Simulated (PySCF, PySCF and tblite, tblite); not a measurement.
# C9H8O: conformers and averaged spectra

Aim: find the conformers of C9H8O (`C=CC(=O)c1ccccc1`), weigh them, and average their properties.

Computed with tblite 0.8.0 (tight binding) and PySCF 2.14.0 (DFT, with response routines of our own); each step states its level. Atoms count from 0 throughout.

## 1. The molecule as given

18 atoms, charge 0, multiplicity 1; geometry from: MMFF94s geometry.

Bonds of the start (Å): C0–C1 1.35, C0–H10 1.08, C0–H11 1.08, C1–C2 1.48, C1–H12 1.08, C2–C4 1.50, C2–O3 1.23, C4–C5 1.40, C4–C9 1.40, C5–C6 1.39, C5–H13 1.09, C6–C7 1.39, C6–H14 1.09, C7–C8 1.39, C7–H15 1.10, C8–C9 1.39, C8–H16 1.09, C9–H17 1.09.

## 2. GFN2-xTB relaxation, conformer 1

The job: settings as JSON, then the geometry in Å.

```
{"job": {"xc": "GFN2-xTB", "basis": "xTB", "kind": "relax"}, "charge": 0, "multiplicity": 1}
C      3.573300    -0.516600     0.010800
C      2.250700    -0.637700    -0.248500
C      1.362300     0.535200    -0.131500
O      1.790700     1.684000    -0.005900
C     -0.114400     0.309400    -0.236300
C     -0.728300    -0.882500     0.162700
C     -2.106400    -1.033700     0.041500
C     -2.879600     0.002300    -0.468900
C     -2.281600     1.190100    -0.864400
C     -0.909100     1.351400    -0.742200
H      4.232700    -1.363200    -0.076400
H      3.992600     0.437300     0.305300
H      1.839800    -1.594700    -0.533100
H     -0.143000    -1.692700     0.599900
H     -2.583800    -1.953300     0.367500
H     -3.965400    -0.123200    -0.550100
H     -2.892800     2.007700    -1.256500
H     -0.446300     2.286500    -1.048500
```

Run with:

```
$ OMP_NUM_THREADS=1 python ens_run.py task.json out
```

This one command runs the whole study; its stages follow in the order run.

The log of the run:

```text
step      E/eV     max force
  0    -744.18936    1.466
  1    -744.21335    1.097
  2    -744.23466    0.221
  3    -744.24058    0.234
  4    -744.24470    0.252
  5    -744.24566    0.121
  6    -744.24650    0.125
  7    -744.24828    0.124
  8    -744.24904    0.103
  9    -744.24973    0.064
 10    -744.25017    0.062
 11    -744.25061    0.092
 12    -744.25092    0.063
 13    -744.25110    0.027
 14    -744.25110    0.027
 15    -744.25116    0.021
 16    -744.25129    0.032
 17    -744.25132    0.018
 18    -744.25135    0.026
 19    -744.25142    0.029
 20    -744.25146    0.017
 21    -744.25150    0.016
 22    -744.25154    0.022
 23    -744.25159    0.023
 24    -744.25164    0.018
 25    -744.25169    0.020
 26    -744.25175    0.022
 27    -744.25179    0.021
 28    -744.25183    0.016
 29    -744.25186    0.012
 30    -744.25189    0.013
 31    -744.25192    0.017
 32    -744.25196    0.017
 33    -744.25201    0.022
 34    -744.25208    0.023
 35    -744.25215    0.023
 36    -744.25221    0.020
 37    -744.25227    0.020
 38    -744.25231    0.016
 39    -744.25234    0.016
 40    -744.25238    0.014
 41    -744.25241    0.016
 42    -744.25244    0.015
 43    -744.25247    0.015
 44    -744.25249    0.013
 45    -744.25252    0.012
 46    -744.25255    0.013
 47    -744.25258    0.015
 48    -744.25261    0.015
 49    -744.25264    0.015
 50    -744.25267    0.012
 51    -744.25269    0.014
 52    -744.25272    0.014
 53    -744.25275    0.015
 54    -744.25278    0.012
 55    -744.25281    0.011
 56    -744.25283    0.010
 57    -744.25285    0.009
 58    -744.25287    0.014
 59    -744.25290    0.015
 60    -744.25292    0.011
 61    -744.25294    0.008
 62    -744.25295    0.007
 63    -744.25296    0.007
 64    -744.25297    0.007
 65    -744.25298    0.007
 66    -744.25299    0.008
 67    -744.25301    0.010
 68    -744.25302    0.009
 69    -744.25303    0.009
 70    -744.25304    0.010
 71    -744.25305    0.011
 72    -744.25305    0.010
 73    -744.25306    0.006
 74    -744.25307    0.007
 75    -744.25308    0.006
 76    -744.25308    0.007
 77    -744.25309    0.008
 78    -744.25310    0.008
 79    -744.25310    0.006
 80    -744.25311    0.007
 81    -744.25311    0.005
 82    -744.25312    0.004
```

Relaxing gained 0.064 eV and moved the atoms by 0.06 Å on average (rms).

**GFN2-xTB relaxation, conformer 2**

The job: settings as JSON, then the geometry in Å.

```
{"job": {"xc": "GFN2-xTB", "basis": "xTB", "kind": "relax"}, "charge": 0, "multiplicity": 1}
C      2.724400     0.426100    -0.505500
C      2.510700    -0.427000     0.491700
C      1.229700    -1.082400     0.848100
O      1.226600    -2.156900     1.410200
C     -0.069100    -0.434600     0.506800
C     -1.126000    -1.246300     0.060600
C     -2.355900    -0.675900    -0.256400
C     -2.540800     0.701100    -0.115300
C     -1.502300     1.503400     0.339300
C     -0.273300     0.942800     0.659600
H      3.708500     0.814000    -0.702000
H      1.920000     0.745900    -1.171800
H      3.348100    -0.774600     1.111600
H     -0.975200    -2.321400    -0.031500
H     -3.175100    -1.302900    -0.593200
H     -3.514500     1.137000    -0.349300
H     -1.664500     2.579000     0.460700
H      0.519900     1.578900     1.037500
```

The log of the run:

```text
step      E/eV     max force
  0    -744.18647    0.561
  1    -744.20609    0.326
  2    -744.21753    0.362
  3    -744.22380    0.237
  4    -744.22555    0.102
  5    -744.22688    0.119
  6    -744.22861    0.118
  7    -744.23001    0.096
  8    -744.23161    0.095
  9    -744.23292    0.119
 10    -744.23422    0.089
 11    -744.23558    0.078
 12    -744.23677    0.076
 13    -744.23763    0.058
 14    -744.23824    0.063
 15    -744.23879    0.057
 16    -744.23939    0.054
 17    -744.24004    0.066
 18    -744.24068    0.077
 19    -744.24124    0.065
 20    -744.24172    0.053
 21    -744.24211    0.047
 22    -744.24239    0.037
 23    -744.24239    0.037
 24    -744.24250    0.028
 25    -744.24275    0.033
 26    -744.24285    0.039
 27    -744.24308    0.031
 28    -744.24329    0.035
 29    -744.24349    0.038
 30    -744.24368    0.036
 31    -744.24387    0.032
 32    -744.24404    0.033
 33    -744.24422    0.034
 34    -744.24441    0.040
 35    -744.24460    0.035
 36    -744.24476    0.034
 37    -744.24488    0.039
 38    -744.24499    0.036
 39    -744.24513    0.032
 40    -744.24527    0.029
 41    -744.24540    0.024
 42    -744.24550    0.026
 43    -744.24559    0.023
 44    -744.24570    0.026
 45    -744.24581    0.025
 46    -744.24590    0.022
 47    -744.24596    0.020
 48    -744.24601    0.016
 49    -744.24606    0.016
 50    -744.24611    0.016
 51    -744.24615    0.018
 52    -744.24619    0.014
 53    -744.24622    0.011
 54    -744.24624    0.009
 55    -744.24625    0.010
 56    -744.24626    0.008
 57    -744.24627    0.007
 58    -744.24628    0.007
 59    -744.24628    0.006
 60    -744.24629    0.005
 61    -744.24629    0.004
 62    -744.24630    0.005
```

Relaxing gained 0.060 eV and moved the atoms by 0.08 Å on average (rms).

## 3. Shieldings, conformer 1: mPW1PW91/pcSseg-1 in chloroform

The job: settings as JSON, then the geometry in Å.

```
{"job": {"xc": "mPW1PW91", "basis": "pcSseg-1", "solvent": "chloroform", "kind": "nmr", "pop": true}, "charge": 0, "multiplicity": 1}
C      3.520336    -0.551782     0.024304
C      2.230488    -0.615746    -0.280126
C      1.353651     0.571429    -0.141166
O      1.801242     1.688532     0.026359
C     -0.109186     0.329458    -0.247736
C     -0.702713    -0.858735     0.172398
C     -2.072013    -1.022927     0.070707
C     -2.859255    -0.013762    -0.460323
C     -2.277346     1.174598    -0.871849
C     -0.912049     1.349677    -0.755415
H      4.184956    -1.392946    -0.078720
H      3.941349     0.368858     0.396157
H      1.780732    -1.521125    -0.660214
H     -0.101416    -1.642894     0.608521
H     -2.528151    -1.942448     0.407113
H     -3.926972    -0.152046    -0.546295
H     -2.890519     1.965426    -1.277810
H     -0.441894     2.272752    -1.060406
```

The log of the run:

```text
coarse grid: 15824 points
cycle   1  E = -422.6218769954  dE =  1.808e+00  |g| = 8.028e-01  |ddm| = 4.233e+00
cycle   2  E = -422.2977721930  dE =  3.241e-01  |g| = 1.528e+00  |ddm| = 2.576e+00
cycle   3  E = -422.7460035891  dE = -4.482e-01  |g| = 1.698e-01  |ddm| = 1.966e+00
cycle   4  E = -422.7526727134  dE = -6.669e-03  |g| = 5.137e-02  |ddm| = 2.175e-01
cycle   5  E = -422.7532637407  dE = -5.910e-04  |g| = 1.395e-02  |ddm| = 6.302e-02
cycle   6  E = -422.7533055079  dE = -4.177e-05  |g| = 4.706e-03  |ddm| = 1.413e-02
cycle   7  E = -422.7533106637  dE = -5.156e-06  |g| = 1.658e-03  |ddm| = 5.195e-03
final grid: 155056 points
cycle   8  E = -422.8265833643  dE = -3.237e-05  |g| = 9.064e-03  |ddm| = 5.220e-02
cycle   9  E = -422.8265516531  dE =  3.171e-05  |g| = 1.566e-02  |ddm| = 2.437e-02
cycle  10  E = -422.8266012532  dE = -4.960e-05  |g| = 1.878e-03  |ddm| = 1.609e-02
cycle  11  E = -422.8266019470  dE = -6.938e-07  |g| = 3.186e-04  |ddm| = 1.767e-03
cycle  12  E = -422.8266019660  dE = -1.902e-08  |g| = 1.810e-04  |ddm| = 4.834e-04
cycle  13  E = -422.8266019745  dE = -8.541e-09  |g| = 3.584e-05  |ddm| = 2.060e-04
cycle  14  E = -422.8266019748  dE = -2.930e-10  |g| = 8.879e-06  |ddm| = 4.006e-05
converged SCF energy = -422.8266019748

GIAO shielding tensors (ppm)
atom      isotropic    diamagn.    paramagn.     s11        s22        s33       span
  0 C       43.470     251.558    -208.087    -77.098     30.560    176.949    254.047
  1 C       45.529     259.498    -213.969    -73.057     60.558    149.086    222.144
  2 C      -11.931     246.176    -258.107    -94.932    -38.606     97.744    192.676
  3 O     -239.794     402.064    -641.859   -779.707   -328.411    388.735   1168.443
  4 C       40.876     263.735    -222.859    -48.056      8.507    162.176    210.231
  5 C       51.688     251.744    -200.056    -49.533     26.175    178.422    227.955
  6 C       52.117     253.264    -201.147    -58.063     35.121    179.294    237.357
  7 C       46.483     253.694    -207.211    -66.664     27.349    178.763    245.427
  8 C       51.280     253.874    -202.593    -58.975     33.849    178.967    237.942
  9 C       50.402     248.398    -197.996    -56.988     26.975    181.220    238.208
 10 H       25.181      27.386      -2.205     22.595     24.877     28.072      5.477
 11 H       24.510      30.101      -5.591     21.063     24.029     28.437      7.375
 12 H       24.272      32.817      -8.545     19.785     22.735     30.297     10.512
 13 H       23.587      33.397      -9.810     19.790     23.030     27.940      8.150
 14 H       23.828      30.404      -6.576     20.371     24.251     26.861      6.490
 15 H       23.715      29.095      -5.380     20.548     23.935     26.662      6.114
 16 H       23.781      29.455      -5.674     20.321     24.252     26.770      6.449
 17 H       23.434      32.639      -9.205     19.568     23.059     27.675      8.107
```

Wall time 34 s (1 thread of Arm Neoverse V1, shared host); peak memory 1.1 GiB.

Key values: HOMO -7.51 eV, LUMO -2.12 eV; dipole 3.62 D.

## 4. Single-point energy, conformer 1: PBE0/def2-SVP in chloroform

Changed since step 3:

```diff
@@ -1,2 +1,2 @@
-{"job": {"xc": "mPW1PW91", "basis": "pcSseg-1", "solvent": "chloroform", "kind": "nmr", "pop": true}, "charge": 0, "multiplicity": 1}
+{"job": {"xc": "PBE0", "basis": "def2-SVP", "solvent": "chloroform", "kind": "sp"}, "charge": 0, "multiplicity": 1}
 C      3.520336    -0.551782     0.024304
```

The log of the run:

```text
coarse grid: 15824 points
cycle   1  E = -421.9798818487  dE =  1.718e+00  |g| = 7.707e-01  |ddm| = 5.259e+00
cycle   2  E = -421.6611203430  dE =  3.188e-01  |g| = 1.485e+00  |ddm| = 2.659e+00
cycle   3  E = -422.1003724562  dE = -4.393e-01  |g| = 1.518e-01  |ddm| = 1.974e+00
cycle   4  E = -422.1059467279  dE = -5.574e-03  |g| = 4.899e-02  |ddm| = 2.269e-01
cycle   5  E = -422.1065076285  dE = -5.609e-04  |g| = 1.358e-02  |ddm| = 6.671e-02
cycle   6  E = -422.1065494251  dE = -4.180e-05  |g| = 4.517e-03  |ddm| = 1.666e-02
cycle   7  E = -422.1065543792  dE = -4.954e-06  |g| = 1.636e-03  |ddm| = 6.202e-03
final grid: 155056 points
cycle   8  E = -422.1761954413  dE = -2.228e-05  |g| = 1.190e-02  |ddm| = 5.310e-02
cycle   9  E = -422.1761353803  dE =  6.006e-05  |g| = 2.099e-02  |ddm| = 3.586e-02
cycle  10  E = -422.1762276807  dE = -9.230e-05  |g| = 2.350e-03  |ddm| = 2.355e-02
cycle  11  E = -422.1762288795  dE = -1.199e-06  |g| = 4.049e-04  |ddm| = 2.536e-03
cycle  12  E = -422.1762289189  dE = -3.947e-08  |g| = 1.491e-04  |ddm| = 6.557e-04
cycle  13  E = -422.1762289248  dE = -5.894e-09  |g| = 3.616e-05  |ddm| = 2.128e-04
cycle  14  E = -422.1762289251  dE = -3.187e-10  |g| = 9.533e-06  |ddm| = 4.782e-05
converged SCF energy = -422.1762289251
```

It took 13 s on 1 thread of Arm Neoverse V1, shared host; peak memory 0.79 GiB.

In short: HOMO -7.35 eV, LUMO -1.97 eV; dipole 3.41 D.

## 5. Shieldings, conformer 2: mPW1PW91/pcSseg-1 in chloroform

The job: settings as JSON, then the geometry in Å.

```
{"job": {"xc": "mPW1PW91", "basis": "pcSseg-1", "solvent": "chloroform", "kind": "nmr", "pop": false}, "charge": 0, "multiplicity": 1}
C      2.620498     0.443810    -0.473196
C      2.476898    -0.398084     0.540605
C      1.224759    -1.128965     0.842504
O      1.253078    -2.241781     1.328398
C     -0.056167    -0.458954     0.500102
C     -1.126460    -1.245558     0.078736
C     -2.337011    -0.662622    -0.243193
C     -2.498097     0.708736    -0.123937
C     -1.447101     1.494151     0.322025
C     -0.228163     0.917374     0.629029
H      3.569498     0.902626    -0.697571
H      1.802011     0.691072    -1.129844
H      3.321190    -0.681134     1.155339
H     -0.984670    -2.313268     0.001245
H     -3.158391    -1.276123    -0.582648
H     -3.445550     1.165010    -0.370707
H     -1.578866     2.560794     0.430736
H      0.583785     1.529234     0.993589
```

The log of the run:

```text
coarse grid: 15824 points
cycle   1  E = -422.6217716007  dE =  1.811e+00  |g| = 7.979e-01  |ddm| = 4.219e+00
cycle   2  E = -422.3068586090  dE =  3.149e-01  |g| = 1.512e+00  |ddm| = 2.494e+00
cycle   3  E = -422.7437323630  dE = -4.369e-01  |g| = 1.746e-01  |ddm| = 1.903e+00
cycle   4  E = -422.7508093388  dE = -7.077e-03  |g| = 5.246e-02  |ddm| = 2.276e-01
cycle   5  E = -422.7514113660  dE = -6.020e-04  |g| = 1.638e-02  |ddm| = 6.720e-02
cycle   6  E = -422.7514726438  dE = -6.128e-05  |g| = 5.042e-03  |ddm| = 1.692e-02
cycle   7  E = -422.7514786637  dE = -6.020e-06  |g| = 1.543e-03  |ddm| = 5.121e-03
final grid: 155056 points
cycle   8  E = -422.8249921526  dE = -3.734e-05  |g| = 9.771e-03  |ddm| = 5.676e-02
cycle   9  E = -422.8249522657  dE =  3.989e-05  |g| = 1.755e-02  |ddm| = 2.592e-02
cycle  10  E = -422.8250120447  dE = -5.978e-05  |g| = 1.984e-03  |ddm| = 1.737e-02
cycle  11  E = -422.8250128611  dE = -8.164e-07  |g| = 2.998e-04  |ddm| = 1.812e-03
cycle  12  E = -422.8250128776  dE = -1.646e-08  |g| = 1.705e-04  |ddm| = 4.636e-04
cycle  13  E = -422.8250128854  dE = -7.809e-09  |g| = 3.810e-05  |ddm| = 2.066e-04
cycle  14  E = -422.8250128857  dE = -3.486e-10  |g| = 1.005e-05  |ddm| = 4.421e-05
converged SCF energy = -422.8250128857

GIAO shielding tensors (ppm)
atom      isotropic    diamagn.    paramagn.     s11        s22        s33       span
  0 C       41.569     258.574    -217.005    -79.215     34.845    169.077    248.292
  1 C       40.703     259.175    -218.472    -65.074     48.510    138.674    203.748
  2 C      -19.132     244.968    -264.100    -96.524    -51.216     90.343    186.867
  3 O     -278.865     401.146    -680.011   -862.730   -332.029    358.165   1220.895
  4 C       43.015     265.739    -222.724    -48.430     15.089    162.385    210.815
  5 C       49.940     249.033    -199.093    -58.867     28.342    180.345    239.212
  6 C       51.057     253.807    -202.750    -59.518     33.512    179.177    238.695
  7 C       46.437     253.785    -207.348    -67.117     27.956    178.472    245.589
  8 C       53.078     253.552    -200.473    -55.912     36.099    179.048    234.960
  9 C       47.521     251.680    -204.159    -54.042     22.593    174.012    228.054
 10 H       24.947      27.879      -2.931     22.468     25.413     26.962      4.494
 11 H       25.580      33.528      -7.948     20.744     25.339     30.655      9.911
 12 H       24.904      29.005      -4.100     23.190     23.837     27.685      4.495
 13 H       23.493      32.549      -9.056     19.854     23.091     27.535      7.682
 14 H       23.754      29.853      -6.099     20.358     24.240     26.666      6.309
 15 H       23.694      29.592      -5.898     20.583     23.891     26.607      6.024
 16 H       23.879      30.648      -6.769     20.404     24.284     26.947      6.543
 17 H       23.671      33.771     -10.100     20.276     22.413     28.324      8.048
```

Wall time 34 s (1 thread of Arm Neoverse V1, shared host); peak memory 1.2 GiB.

In short: HOMO -7.48 eV, LUMO -1.88 eV; dipole 4.38 D.

## 6. Single-point energy, conformer 2: PBE0/def2-SVP in chloroform

Changed since step 5:

```diff
@@ -1,2 +1,2 @@
-{"job": {"xc": "mPW1PW91", "basis": "pcSseg-1", "solvent": "chloroform", "kind": "nmr", "pop": false}, "charge": 0, "multiplicity": 1}
+{"job": {"xc": "PBE0", "basis": "def2-SVP", "solvent": "chloroform", "kind": "sp"}, "charge": 0, "multiplicity": 1}
 C      2.620498     0.443810    -0.473196
```

The log of the run:

```text
coarse grid: 15824 points
cycle   1  E = -421.9779357487  dE =  1.724e+00  |g| = 7.697e-01  |ddm| = 5.251e+00
cycle   2  E = -421.6642767239  dE =  3.137e-01  |g| = 1.477e+00  |ddm| = 2.586e+00
cycle   3  E = -422.0972964646  dE = -4.330e-01  |g| = 1.571e-01  |ddm| = 1.922e+00
cycle   4  E = -422.1032839475  dE = -5.987e-03  |g| = 5.060e-02  |ddm| = 2.402e-01
cycle   5  E = -422.1038705992  dE = -5.867e-04  |g| = 1.587e-02  |ddm| = 7.230e-02
cycle   6  E = -422.1039311920  dE = -6.059e-05  |g| = 4.695e-03  |ddm| = 1.935e-02
cycle   7  E = -422.1039365740  dE = -5.382e-06  |g| = 1.498e-03  |ddm| = 5.912e-03
final grid: 155056 points
cycle   8  E = -422.1738179681  dE = -2.603e-05  |g| = 1.272e-02  |ddm| = 5.704e-02
cycle   9  E = -422.1737443314  dE =  7.364e-05  |g| = 2.310e-02  |ddm| = 3.684e-02
cycle  10  E = -422.1738537506  dE = -1.094e-04  |g| = 2.411e-03  |ddm| = 2.461e-02
cycle  11  E = -422.1738550659  dE = -1.315e-06  |g| = 3.727e-04  |ddm| = 2.611e-03
cycle  12  E = -422.1738550984  dE = -3.242e-08  |g| = 1.503e-04  |ddm| = 6.290e-04
cycle  13  E = -422.1738551045  dE = -6.171e-09  |g| = 3.937e-05  |ddm| = 2.332e-04
cycle  14  E = -422.1738551049  dE = -3.906e-10  |g| = 1.082e-05  |ddm| = 5.399e-05
converged SCF energy = -422.1738551049
```

Wall time 13 s (1 thread of Arm Neoverse V1, shared host); peak memory 0.8 GiB.

This run: HOMO -7.30 eV, LUMO -1.73 eV; dipole 4.07 D.

## 7. Couplings, conformer 1: B3LYP/6-31G*+pcJ-1

The job: settings as JSON, then the geometry in Å.

```
{"job": {"xc": "B3LYP", "basis": {"default": "6-31G*", "H": "pcJ-1"}, "nuclei": ["H", "F", "P", "Si", "B"], "kind": "j"}, "charge": 0, "multiplicity": 1}
C      3.520336    -0.551782     0.024304
C      2.230488    -0.615746    -0.280126
C      1.353651     0.571429    -0.141166
O      1.801242     1.688532     0.026359
C     -0.109186     0.329458    -0.247736
C     -0.702713    -0.858735     0.172398
C     -2.072013    -1.022927     0.070707
C     -2.859255    -0.013762    -0.460323
C     -2.277346     1.174598    -0.871849
C     -0.912049     1.349677    -0.755415
H      4.184956    -1.392946    -0.078720
H      3.941349     0.368858     0.396157
H      1.780732    -1.521125    -0.660214
H     -0.101416    -1.642894     0.608521
H     -2.528151    -1.942448     0.407113
H     -3.926972    -0.152046    -0.546295
H     -2.890519     1.965426    -1.277810
H     -0.441894     2.272752    -1.060406
```

The log of the run:

```text
coarse grid: 15824 points
cycle   1  E = -422.8895469132  dE =  1.759e+00  |g| = 8.758e-01  |ddm| = 4.318e+00
cycle   2  E = -422.3150697449  dE =  5.745e-01  |g| = 1.866e+00  |ddm| = 2.962e+00
cycle   3  E = -423.0403192525  dE = -7.252e-01  |g| = 2.605e-01  |ddm| = 2.366e+00
cycle   4  E = -423.0568377285  dE = -1.652e-02  |g| = 7.500e-02  |ddm| = 3.474e-01
cycle   5  E = -423.0580686624  dE = -1.231e-03  |g| = 2.504e-02  |ddm| = 8.870e-02
cycle   6  E = -423.0582134396  dE = -1.448e-04  |g| = 9.128e-03  |ddm| = 3.088e-02
cycle   7  E = -423.0582352535  dE = -2.181e-05  |g| = 2.838e-03  |ddm| = 1.118e-02
cycle   8  E = -423.0582372843  dE = -2.031e-06  |g| = 7.434e-04  |ddm| = 3.849e-03
final grid: 155056 points
cycle   9  E = -422.9767743634  dE = -4.179e-05  |g| = 6.860e-03  |ddm| = 3.920e-02
cycle  10  E = -422.9767651751  dE =  9.188e-06  |g| = 9.532e-03  |ddm| = 1.595e-02
cycle  11  E = -422.9767853289  dE = -2.015e-05  |g| = 3.143e-03  |ddm| = 1.091e-02
cycle  12  E = -422.9767872831  dE = -1.954e-06  |g| = 2.303e-04  |ddm| = 2.930e-03
cycle  13  E = -422.9767872898  dE = -6.748e-09  |g| = 1.515e-04  |ddm| = 4.050e-04
cycle  14  E = -422.9767872955  dE = -5.709e-09  |g| = 5.601e-05  |ddm| = 2.197e-04
cycle  15  E = -422.9767872964  dE = -8.475e-10  |g| = 1.370e-05  |ddm| = 6.426e-05
converged SCF energy = -422.9767872964

Indirect spin-spin couplings (Hz)
  i      j    bonds     total        FC       PSO       DSO        SD
 10 H   11 H    2      0.572     1.376     2.744    -3.547         -
 10 H   12 H    3     11.290    11.781     0.182    -0.672         -
 10 H   14 H    7     -0.153     0.002     0.322    -0.476         -
 10 H   15 H    8     -0.235    -0.012     0.425    -0.647         -
 10 H   16 H    7     -0.190     0.057     0.475    -0.722         -
 10 H   17 H    6     -0.273     0.025     0.567    -0.865         -
 11 H   12 H    3     16.872    18.469     1.587    -3.184         -
 11 H   14 H    7     -0.241    -0.004     0.468    -0.704         -
 11 H   15 H    8     -0.251    -0.003     0.467    -0.715         -
 11 H   16 H    7     -0.208     0.013     0.431    -0.653         -
 11 H   17 H    6     -0.161    -0.004     0.319    -0.476         -
 12 H   13 H    5      0.702    -0.247    -1.728     2.677         -
 12 H   15 H    7     -0.238    -0.015     0.442    -0.665         -
 12 H   16 H    6     -0.290    -0.018     0.553    -0.824         -
 12 H   17 H    5     -0.262    -0.000     0.638    -0.899         -
 13 H   14 H    3      8.889     9.043     0.075    -0.229         -
 13 H   15 H    4      0.327     0.956     1.166    -1.795         -
 13 H   17 H    4      1.052     1.715     1.218    -1.881         -
 14 H   15 H    3      8.437     8.651     0.210    -0.424         -
 14 H   16 H    4      0.401     1.062     1.213    -1.874         -
 15 H   16 H    3      8.385     8.600     0.226    -0.440         -
 15 H   17 H    4      0.537     1.174     1.173    -1.810         -
 16 H   17 H    3      8.881     9.050     0.137    -0.306         -
```

Run time: 41 s. Hardware: 1 thread of Arm Neoverse V1, shared host; peak memory 1.1 GiB.

Key values: HOMO -6.72 eV, LUMO -1.86 eV; dipole 2.75 D.

(Part 1 of 2 ends here.)
